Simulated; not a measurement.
# Ga64CN62O defect cell: magnetic states, part 2 of 4


DFT PBE, scalar-relativistic, plane waves, PAW. The steps go on from the part before.

## (3) Relaxing the atoms

It takes the final geometry of step 2.

The input, input.yaml:

```yaml
crystal:
  lattice:
    - [12.76, 0.0, 0.0]
    - [-6.38, 11.0504841524, 0.0]
    - [0.0, 0.0, 10.378]
  atoms:
    - { symbol: Ga, position: [0.0828980312, 0.1671234136, 0.0015404126] }
    - { symbol: Ga, position: [0.0829830576, 0.1670473099, 0.4977579066] }
    - { symbol: Ga, position: [0.083797392, 0.4162899972, 0.0002021412] }
    - { symbol: Ga, position: [0.0832527555, 0.4169397031, 0.4999661473] }
    - { symbol: Ga, position: [0.083241316, 0.666308541, 0.0001624201] }
    - { symbol: Ga, position: [0.0831786341, 0.6661931392, 0.5004974984] }
    - { symbol: Ga, position: [0.0833623805, 0.9167425633, 5.65317e-05] }
    - { symbol: Ga, position: [0.0828511398, 0.9155048024, 0.5006616581] }
    - { symbol: Ga, position: [0.3322048654, 0.1661477494, -0.0078908658] }
    - { symbol: Ga, position: [0.3331425185, 0.1664403302, 0.5009549472] }
    - { symbol: Ga, position: [0.3316906729, 0.4167240847, -0.0001395192] }
    - { symbol: Ga, position: [0.3329804586, 0.4171951625, 0.5003385425] }
    - { symbol: Ga, position: [0.3331673081, 0.6665649317, -0.0001819603] }
    - { symbol: Ga, position: [0.3331708016, 0.6665730654, 0.5001957545] }
    - { symbol: Ga, position: [0.3327906686, 0.9157901945, -0.0003097577] }
    - { symbol: Ga, position: [0.3328756851, 0.916024769, 0.500723795] }
    - { symbol: Ga, position: [0.584317332, 0.167071928, -0.0002150586] }
    - { symbol: Ga, position: [0.5839430655, 0.1669409614, 0.5007308122] }
    - { symbol: Ga, position: [0.5839671529, 0.4170139797, -0.0001008624] }
    - { symbol: Ga, position: [0.5836136347, 0.4167378364, 0.5003877706] }
    - { symbol: Ga, position: [0.5833749005, 0.6669264425, 0.0001804291] }
    - { symbol: Ga, position: [0.5833691152, 0.6668949357, 0.5002622425] }
    - { symbol: Ga, position: [0.5835542982, 0.916705124, 1.95584e-05] }
    - { symbol: Ga, position: [0.5835012782, 0.9166848373, 0.5001572601] }
    - { symbol: Ga, position: [0.8340197833, 0.1662054051, -1.74739e-05] }
    - { symbol: Ga, position: [0.8333144101, 0.1666634557, 0.4997480492] }
    - { symbol: Ga, position: [0.8338597615, 0.4166347211, 0.0002039988] }
    - { symbol: Ga, position: [0.8338280492, 0.4166267497, 0.5000537817] }
    - { symbol: Ga, position: [0.833508676, 0.6668609367, 3.89428e-05] }
    - { symbol: Ga, position: [0.8334037756, 0.6667415743, 0.4999853769] }
    - { symbol: Ga, position: [0.833755903, 0.9177757913, 0.0002635735] }
    - { symbol: Ga, position: [0.8330971733, 0.916616665, 0.4998029022] }
    - { symbol: Ga, position: [0.1571081115, 0.0796032444, 0.2527633637] }
    - { symbol: Ga, position: [0.1659186997, 0.0829571045, 0.7482838063] }
    - { symbol: Ga, position: [0.1653233346, 0.3319045245, 0.2502144007] }
    - { symbol: Ga, position: [0.166438858, 0.3333761618, 0.7483874713] }
    - { symbol: Ga, position: [0.1665268476, 0.583456161, 0.2501464753] }
    - { symbol: Ga, position: [0.1665079341, 0.5830675875, 0.7503074361] }
    - { symbol: Ga, position: [0.1661456798, 0.8320389223, 0.2509650196] }
    - { symbol: Ga, position: [0.1663125133, 0.8329946378, 0.7503856096] }
    - { symbol: Ga, position: [0.4202447178, 0.0801595641, 0.2522922848] }
    - { symbol: Ga, position: [0.4168595764, 0.0831891661, 0.7501222202] }
    - { symbol: Ga, position: [0.419055206, 0.3399771599, 0.2514678642] }
    - { symbol: Ga, position: [0.4167513711, 0.3338391174, 0.7501611632] }
    - { symbol: Ga, position: [0.4171310614, 0.5845383774, 0.2500924343] }
    - { symbol: Ga, position: [0.4167876426, 0.583527623, 0.7502198723] }
    - { symbol: Ga, position: [0.4168616448, 0.8330141066, 0.2502819923] }
    - { symbol: Ga, position: [0.4168605091, 0.8332072172, 0.7501122661] }
    - { symbol: Ga, position: [0.6672224912, 0.0832985918, 0.2500631605] }
    - { symbol: Ga, position: [0.6670854588, 0.0833098029, 0.7501908213] }
    - { symbol: Ga, position: [0.6675977131, 0.3337404916, 0.2507370232] }
    - { symbol: Ga, position: [0.6669872967, 0.3335094597, 0.750063885] }
    - { symbol: Ga, position: [0.6670915436, 0.5840737374, 0.2500687487] }
    - { symbol: Ga, position: [0.6667749983, 0.5836311603, 0.7500646909] }
    - { symbol: Ga, position: [0.6666179668, 0.8333492405, 0.2499822093] }
    - { symbol: Ga, position: [0.6669038413, 0.8334487236, 0.7502138071] }
    - { symbol: Ga, position: [0.9187196635, 0.0844770592, 0.249295479] }
    - { symbol: Ga, position: [0.9164380834, 0.083197856, 0.7483887656] }
    - { symbol: Ga, position: [0.9174338057, 0.3329959801, 0.2492112935] }
    - { symbol: Ga, position: [0.9167542894, 0.3332444124, 0.7503364443] }
    - { symbol: Ga, position: [0.9168507408, 0.5831925075, 0.250119116] }
    - { symbol: Ga, position: [0.9166062767, 0.5832467194, 0.7501612024] }
    - { symbol: Ga, position: [0.9161616108, 0.8334997241, 0.2493006558] }
    - { symbol: Ga, position: [0.9162911398, 0.8332275422, 0.7504183584] }
    - { symbol: C, position: [0.0847115757, 0.1678448957, 0.1877940278] }
    - { symbol: "N", position: [0.0834170874, 0.1665592232, 0.686766558] }
    - { symbol: "N", position: [0.0839878228, 0.4189302173, 0.1883205005] }
    - { symbol: "N", position: [0.0829460869, 0.4170093603, 0.6880947455] }
    - { symbol: "N", position: [0.0833313185, 0.6666686338, 0.1884345428] }
    - { symbol: "N", position: [0.0832715747, 0.6665945174, 0.6887214589] }
    - { symbol: "N", position: [0.0845435034, 0.9150368173, 0.1885312227] }
    - { symbol: "N", position: [0.0828959955, 0.9159010612, 0.6885781243] }
    - { symbol: O, position: [0.3371863697, 0.1670873631, 0.18763946] }
    - { symbol: "N", position: [0.3339919054, 0.1670227242, 0.6889912255] }
    - { symbol: "N", position: [0.3347402456, 0.41857245, 0.1881321061] }
    - { symbol: "N", position: [0.3341847445, 0.4170189784, 0.6883639704] }
    - { symbol: "N", position: [0.3333790475, 0.6672209655, 0.1883090538] }
    - { symbol: "N", position: [0.3333236853, 0.6667124089, 0.6885205678] }
    - { symbol: "N", position: [0.3329582831, 0.9170677753, 0.1883581439] }
    - { symbol: "N", position: [0.3333766819, 0.9168265103, 0.6888998375] }
    - { symbol: "N", position: [0.5829544618, 0.1672449003, 0.1882813918] }
    - { symbol: "N", position: [0.583155539, 0.1665820528, 0.6888834173] }
    - { symbol: "N", position: [0.5829977582, 0.4157954123, 0.1884578096] }
    - { symbol: "N", position: [0.583173819, 0.4165840847, 0.6887098975] }
    - { symbol: "N", position: [0.5833589936, 0.666624517, 0.1884625504] }
    - { symbol: "N", position: [0.5833554227, 0.6666783678, 0.6885572025] }
    - { symbol: "N", position: [0.5828503513, 0.9166986293, 0.1884616346] }
    - { symbol: "N", position: [0.5833232923, 0.9166885656, 0.6884904691] }
    - { symbol: "N", position: [0.8315376324, 0.1663799845, 0.1881566298] }
    - { symbol: "N", position: [0.8329933978, 0.1670454312, 0.6879747053] }
    - { symbol: "N", position: [0.8332330348, 0.4166255371, 0.1885358663] }
    - { symbol: "N", position: [0.8332668874, 0.4166492804, 0.6884658577] }
    - { symbol: "N", position: [0.8332760802, 0.6662628006, 0.1884235491] }
    - { symbol: "N", position: [0.8332369141, 0.6665115949, 0.6884602251] }
    - { symbol: "N", position: [0.8314826886, 0.9152001842, 0.1883849732] }
    - { symbol: "N", position: [0.8329947346, 0.9159187572, 0.6880194835] }
    - { symbol: "N", position: [0.1678937791, 0.0821403134, 0.4400808006] }
    - { symbol: "N", position: [0.1670753598, 0.0825416191, 0.936338464] }
    - { symbol: "N", position: [0.1675887899, 0.3351168507, 0.4404446676] }
    - { symbol: "N", position: [0.1671491729, 0.3343729259, 0.9350278556] }
    - { symbol: "N", position: [0.1668375646, 0.5837734068, 0.4385411166] }
    - { symbol: "N", position: [0.1667287219, 0.5834948796, 0.9384254856] }
    - { symbol: "N", position: [0.166749381, 0.8328580122, 0.4390193689] }
    - { symbol: "N", position: [0.1666188189, 0.8330973897, 0.9385930326] }
    - { symbol: "N", position: [0.4165332497, 0.0835995117, 0.4381273287] }
    - { symbol: "N", position: [0.416785367, 0.0834122465, 0.9399952233] }
    - { symbol: "N", position: [0.4162273319, 0.3324971598, 0.4374930902] }
    - { symbol: "N", position: [0.4165183709, 0.3332617552, 0.9402030639] }
    - { symbol: "N", position: [0.416969972, 0.5836879838, 0.438455987] }
    - { symbol: "N", position: [0.4168533587, 0.5835212781, 0.9384520839] }
    - { symbol: "N", position: [0.4166169424, 0.83355244, 0.4385860954] }
    - { symbol: "N", position: [0.4167159392, 0.8335011101, 0.9385034334] }
    - { symbol: "N", position: [0.6660629489, 0.083279893, 0.4384079052] }
    - { symbol: "N", position: [0.666480922, 0.0833266323, 0.9384479638] }
    - { symbol: "N", position: [0.666605779, 0.3333033557, 0.4388543065] }
    - { symbol: "N", position: [0.6667470679, 0.3334446531, 0.9385171279] }
    - { symbol: "N", position: [0.6663939052, 0.5830411611, 0.4384424442] }
    - { symbol: "N", position: [0.6665594044, 0.5832301387, 0.9385513007] }
    - { symbol: "N", position: [0.6662179534, 0.8330555411, 0.4384071228] }
    - { symbol: "N", position: [0.6665418165, 0.8332541971, 0.9384195804] }
    - { symbol: "N", position: [0.9150929381, 0.0824916154, 0.4398636921] }
    - { symbol: "N", position: [0.9157427791, 0.0828060006, 0.9350750054] }
    - { symbol: "N", position: [0.9166133059, 0.3333516848, 0.4378898352] }
    - { symbol: "N", position: [0.9167320314, 0.3332767212, 0.9386055978] }
    - { symbol: "N", position: [0.9166084065, 0.5832757077, 0.4385419232] }
    - { symbol: "N", position: [0.9165764775, 0.5832757895, 0.9385234788] }
    - { symbol: "N", position: [0.9166252929, 0.8331613509, 0.4379206606] }
    - { symbol: "N", position: [0.9167132934, 0.8334278879, 0.9388074536] }
scf:
  occupations: { method: fixed }
output:
  forces: true
  stress: false
  eigenvalues: true
hamiltonian:
  xc: pbe
kpoints:
  mp_grid: { grid: [1, 1, 1] }
basis:
  ecutwfc: 450
relax:
  f_tol: 0.04
  max_steps: 40
```

Started as:

```sh
> dft run input.yaml --threads 8 --pin off --max-ram 24576MiB --backend cpu --events-out ev --progress --plain --runs-dir out
```

Standard output (excerpt; [...] marks lines left out):

```text
Warning: RAYON_NUM_THREADS=8 ignored (pool sized by the plan → 8); use --threads N
[...]
Pseudopotentials: kind: paw
Pseudopotential: Ga, paw, valence charge 13, recommended cutoff 420 eV (normal), Ga.paw
Pseudopotential: C, paw, valence charge 4, recommended cutoff 420 eV (normal), C.paw
Pseudopotential: N, paw, valence charge 5, recommended cutoff 420 eV (normal), N.paw
Pseudopotential: O, paw, valence charge 6, recommended cutoff 420 eV (normal), O.paw
[...]
    - { symbol: N, position: [0.9157427791000001, 0.08280600060000001, 0.9350750054] }
    - { symbol: N, position: [0.9166133059, 0.33335168480000005, 0.4378898352000001] }
    - { symbol: N, position: [0.9167320314, 0.33327672120000007, 0.9386055978] }
    - { symbol: N, position: [0.9166084065000001, 0.5832757077000001, 0.4385419232] }
    - { symbol: N, position: [0.9165764775, 0.5832757895000001, 0.9385234788] }
    - { symbol: N, position: [0.9166252929, 0.8331613509000001, 0.4379206606] }
    - { symbol: N, position: [0.9167132934000001, 0.8334278879000001, 0.9388074536] }
```

Run time: 20 s. Hardware: 8 threads of Intel Xeon 6975P-C (Granite Rapids), shared host; peak memory 3.1 GiB.

The steps of the relaxation:

| step | energy from step 1 (eV/cell) | largest force component (eV/Å) |
| --- | --- | --- |
| 1 | 0.0000 | 0.0025 |
| 2 | 0.0000 | 0.0026 |

Step 1 is the start.

## (4) Relaxing the atoms: total moment held at 1 μB, charge +1

It takes the final geometry of step 3.

input.yaml: that of step 3 with these lines changed.

```diff
@@ -134,2 +134,3 @@
     - { symbol: "N", position: [0.9167132934, 0.8334278879, 0.9388074536] }
+total_charge: 1
 scf:
@@ -140,2 +141,3 @@
   eigenvalues: true
+  charged_corrections: { epsilon: 10.0 }
 hamiltonian:
@@ -149 +151,5 @@
   max_steps: 40
+magnetization:
+  spin_polarized: true
+  initial_magnetization: 1
+  spin_locking: { lock_magnetization: hard }
```

Started as:

```sh
> dft run input.yaml --threads 8 --pin off --max-ram 24576MiB --backend cpu --events-out ev --progress --plain --runs-dir out
```

Standard output:

```text
Warning: RAYON_NUM_THREADS=8 ignored (pool sized by the plan → 8); use --threads N
Engine: dft, x86_64-unknown-linux-gnu
Pseudopotentials: kind: paw
Pseudopotential: Ga, paw, valence charge 13, recommended cutoff 420 eV (normal), Ga.paw
Pseudopotential: C, paw, valence charge 4, recommended cutoff 420 eV (normal), C.paw
Pseudopotential: N, paw, valence charge 5, recommended cutoff 420 eV (normal), N.paw
Pseudopotential: O, paw, valence charge 6, recommended cutoff 420 eV (normal), O.paw
Functional definition: PBE
  parameter kappa = 0.804
  parameter beta = 0.06672455060314922
  exchange = pbe_x(kappa = kappa, mu = beta*pi^2/3)
  correlation = pbe_c(beta = beta)
Crystal: 128 atoms, lattice volume = 1463.341 Å³
Basis set: ecut = 450 eV, 31751 PW (Γ), exchange–correlation on 180×180×144 points (8 copies of the dense FFT grid, shifted against one another)
Bands: 704, of which v1, the nominal top of the filled ones, is band 576 counted from 1 (575 counted from 0)
Symmetry: 1 space group operations
Space group: P1 (ITA 1), of the structure as read, at distance tolerance 1.1e-4 Å
Magnetic group: BNS 1.1 (UNI 1), of the structure as read, at distance tolerance 1.1e-4 Å
k-points: 1
Non-local potential: Ga, projectors of the file, l = 0: 2, l = 1: 2, l = 2: 3, l = 3: 1
Non-local potential: C, projectors of the file, l = 0: 2, l = 1: 2, l = 2: 1
Non-local potential: N, projectors of the file, l = 0: 2, l = 1: 2, l = 2: 1
Non-local potential: O, projectors of the file, l = 0: 2, l = 1: 2, l = 2: 1
PAW form: soft (Blöchl's): semilocal exchange-correlation on the pseudo side does not see the compensation charge
PAW one-centre angular grid: Ga, 590 points (default); XC on 64 Gauss nodes
PAW one-centre angular grid: C, 110 points (default); XC on 64 Gauss nodes
PAW one-centre angular grid: N, 110 points (default); XC on 64 Gauss nodes
PAW one-centre angular grid: O, 110 points (default); XC on 64 Gauss nodes
Initial density: superposition of atomic densities (chi_scale 0.1, normalization cell, long waves kept (reshape's long-wave potential 0.27 eV rms))
Starting moments: Σ|m| = 1 μB on 128 of 128 sites
Initial wavefunctions: pseudopotential atomic-orbital guess
Functional: x = pbe(κ = 0.804, μ = 0.2195149727645171), c = pbe(β = 0.06672455060314922)
SCF iter   1: F=—  HF=-266852.548424 eV  |F-HF|=—  |Δ(HF+E_count)|=         —  Δρ=5.77e-2 (↑5.50e-2 ↓5.77e-2)  dr2=1.97e2  dr2_m=3.86e-1  M=1.000 μB ∫|m|=1.062 μB  β_m=0.30  ethr=3.10e-3  ⟨swp⟩=4.0  Hψ=4016  notcnv=0  defer=236
preconditioner: auto → Resta (q_TF=auto, 2.621 Å⁻¹)  ε∞=4.8  [insulator: Δε(μ)=0.064 eV  Ē_g=16.885 eV  n_scr=452 (ndim 8)  ℏωp=32.9 eV  f_vac=0.000  ε∞_Penn≈4.8]
spin=Collinear: Resta preconditioning applied to the charge; magnetization (m = ρ↑ − ρ↓) channel mixes plain (no charge-response kernel on spin).
SCF iter   2: F=—  HF=-266815.475197 eV  |F-HF|=—  |Δ(HF+E_count)|=    3.71e1  Δρ=3.13e-2 (↑3.11e-2 ↓3.13e-2)  dr2=5.38e1  dr2_m=3.64e-2  M=1.000 μB ∫|m|=1.065 μB  β_m=0.44  ethr=3.10e-3  ⟨swp⟩=2.5  Hψ=2784  notcnv=0  defer=246
SCF iter   3: F=—  HF=-266803.164898 eV  |F-HF|=—  |Δ(HF+E_count)|=    1.23e1  Δρ=1.40e-2 (↑1.37e-2 ↓1.40e-2)  dr2=8.59e0  dr2_m=2.16e-2  M=1.000 μB ∫|m|=1.276 μB  β_m=0.48  ethr=3.10e-3  ⟨swp⟩=2.5  Hψ=2339  notcnv=0  defer=247
SCF iter   4: F=—  HF=-266801.876526 eV  |F-HF|=—  |Δ(HF+E_count)|=    1.29e0  Δρ=6.40e-3 (↑6.20e-3 ↓6.40e-3)  dr2=1.75e0  dr2_m=9.15e-3  M=1.000 μB ∫|m|=1.178 μB  β_m=0.63  ethr=7.46e-4  ⟨swp⟩=2.5  Hψ=2776  notcnv=0  defer=253
SCF iter   5: F=—  HF=-266801.869792 eV  |F-HF|=—  |Δ(HF+E_count)|=   6.73e-3  Δρ=1.74e-3 (↑1.54e-3 ↓1.74e-3)  dr2=1.62e-1  dr2_m=1.05e-3  M=1.000 μB ∫|m|=1.180 μB  β_m=0.70  ethr=1.52e-4  ⟨swp⟩=2.5  Hψ=2319  notcnv=0  defer=253
SCF iter   6: F=—  HF=-266801.921795 eV  |F-HF|=—  |Δ(HF+E_count)|=   5.20e-2  Δρ=1.19e-3 (↑9.04e-4 ↓1.19e-3)  dr2=5.74e-2  dr2_m=1.25e-3  M=1.000 μB ∫|m|=1.180 μB  β_m=0.74  ethr=1.41e-5  ⟨swp⟩=2.5  Hψ=2319  notcnv=0  defer=253
[... 251 lines left out ...]
    - { symbol: N, position: [0.3340390049756649, 0.41682951454604905, 0.6879459327027903] }
    - { symbol: N, position: [0.33306827693101226, 0.6665414791658408, 0.18816754975528996] }
    - { symbol: N, position: [0.33324715136840094, 0.6664758254292656, 0.6884280813688566] }
    - { symbol: N, position: [0.3330172072893467, 0.9167804170208573, 0.18839428634795413] }
    - { symbol: N, position: [0.3333871590102149, 0.9166573783307486, 0.688929526472209] }
    - { symbol: N, position: [0.5829001440107281, 0.1674103998613493, 0.1882807537337855] }
    - { symbol: N, position: [0.5831930469121203, 0.16660223960120818, 0.6889184753399231] }
    - { symbol: N, position: [0.5830205983549162, 0.4162565190862024, 0.18833040890649982] }
    - { symbol: N, position: [0.583253287576472, 0.41676763752095186, 0.6887164144752584] }
    - { symbol: N, position: [0.583428517609828, 0.6668087372418992, 0.1882989410973388] }
    - { symbol: N, position: [0.5833837433117899, 0.6667738998211017, 0.6883853269906467] }
    - { symbol: N, position: [0.5828979909763635, 0.9166719354212748, 0.1885055091168071] }
    - { symbol: N, position: [0.5833193678294086, 0.9166043133074862, 0.6885361251976183] }
    - { symbol: N, position: [0.8313079182401987, 0.16668089730163635, 0.18826374995988815] }
    - { symbol: N, position: [0.8329365137034261, 0.16705641428692297, 0.6881845251170472] }
    - { symbol: N, position: [0.8331437213764423, 0.41710943305561443, 0.18839667018655118] }
    - { symbol: N, position: [0.8332357307545704, 0.4167942978328573, 0.6884561911353887] }
    - { symbol: N, position: [0.8336136775502297, 0.667207378860251, 0.18842932483422362] }
    - { symbol: N, position: [0.8333488253374275, 0.6667915308452738, 0.6884650901787951] }
    - { symbol: N, position: [0.833025555135024, 0.916848038105178, 0.18827347469203165] }
    - { symbol: N, position: [0.8331335823276671, 0.9161988722692344, 0.6881226461434018] }
    - { symbol: N, position: [0.16817990151995454, 0.0822905289506313, 0.4402045074858333] }
    - { symbol: N, position: [0.16718598830658776, 0.08274195144139135, 0.9365896280814718] }
    - { symbol: N, position: [0.167117116470745, 0.33444843494430426, 0.4392841284045743] }
    - { symbol: N, position: [0.16718833361222116, 0.3345211396777245, 0.93484628186844] }
    - { symbol: N, position: [0.16667333144110513, 0.5832816378528062, 0.4382450663052634] }
    - { symbol: N, position: [0.1666051546142358, 0.5831842953678287, 0.9382782118683529] }
    - { symbol: N, position: [0.16673478440118691, 0.8326214909424114, 0.4388552861710491] }
    - { symbol: N, position: [0.16656877350133198, 0.8330393771180784, 0.9387075353662915] }
    - { symbol: N, position: [0.4164039265232819, 0.0832293954947874, 0.43815599126207766] }
    - { symbol: N, position: [0.416719277122854, 0.08305663577660702, 0.9401108083188565] }
    - { symbol: N, position: [0.41624235723257225, 0.3322687466531542, 0.4374889953527197] }
    - { symbol: N, position: [0.41645117084654293, 0.3331221802239225, 0.9402240787317537] }
    - { symbol: N, position: [0.41670077234839875, 0.5832009983747406, 0.4381036946290077] }
    - { symbol: N, position: [0.41684662847548615, 0.5832520299947824, 0.9383989202284428] }
    - { symbol: N, position: [0.4164819116413583, 0.8330598259637795, 0.43850458240413] }
    - { symbol: N, position: [0.41667385207397745, 0.8330610292027607, 0.9385873047662662] }
    - { symbol: N, position: [0.6659362150637931, 0.08305553838803459, 0.43847931828458225] }
    - { symbol: N, position: [0.666509125947049, 0.0831086145511641, 0.9385555362515366] }
    - { symbol: N, position: [0.6664693112756273, 0.33318745221010976, 0.43879731934859895] }
    - { symbol: N, position: [0.6666660485209872, 0.33332891640458817, 0.9385481896120825] }
    - { symbol: N, position: [0.666496779157508, 0.5831151685485548, 0.4383893835449083] }
    - { symbol: N, position: [0.6666942164645379, 0.5833627204717584, 0.9385550645452223] }
    - { symbol: N, position: [0.6662791090114699, 0.8330563624310737, 0.4382255639311398] }
    - { symbol: N, position: [0.6669159753303113, 0.8334389435119934, 0.9386111269726857] }
    - { symbol: N, position: [0.9150589822761345, 0.0827953778033794, 0.43978520905109886] }
    - { symbol: N, position: [0.9160997834409725, 0.08314330449286314, 0.9355296775234656] }
    - { symbol: N, position: [0.9162715052509839, 0.3332770106086129, 0.437811491869171] }
    - { symbol: N, position: [0.9166412855844919, 0.3331782951115644, 0.9386448143009735] }
    - { symbol: N, position: [0.9165443705989341, 0.5833288306928524, 0.4384510143870771] }
    - { symbol: N, position: [0.9165782105975808, 0.5833528327587921, 0.938508862339603] }
    - { symbol: N, position: [0.9168329324558749, 0.833468884637911, 0.4380685529958733] }
    - { symbol: N, position: [0.9169175832895892, 0.8336972545198842, 0.9388782800032823] }
```

It took 99 s on 8 threads of Intel Xeon 6975P-C (Granite Rapids), shared host; peak memory 5.5 GiB.

The steps of the relaxation:

```csv
step,E - E(step 1) (eV/cell),largest force component (eV/Å)
1,0.0000,0.5763
2,-0.0341,0.3925
3,-0.0552,0.0336
4,-0.0552,0.0336
```

Step 1 is the start.

(Continued in part 3 of 4.)
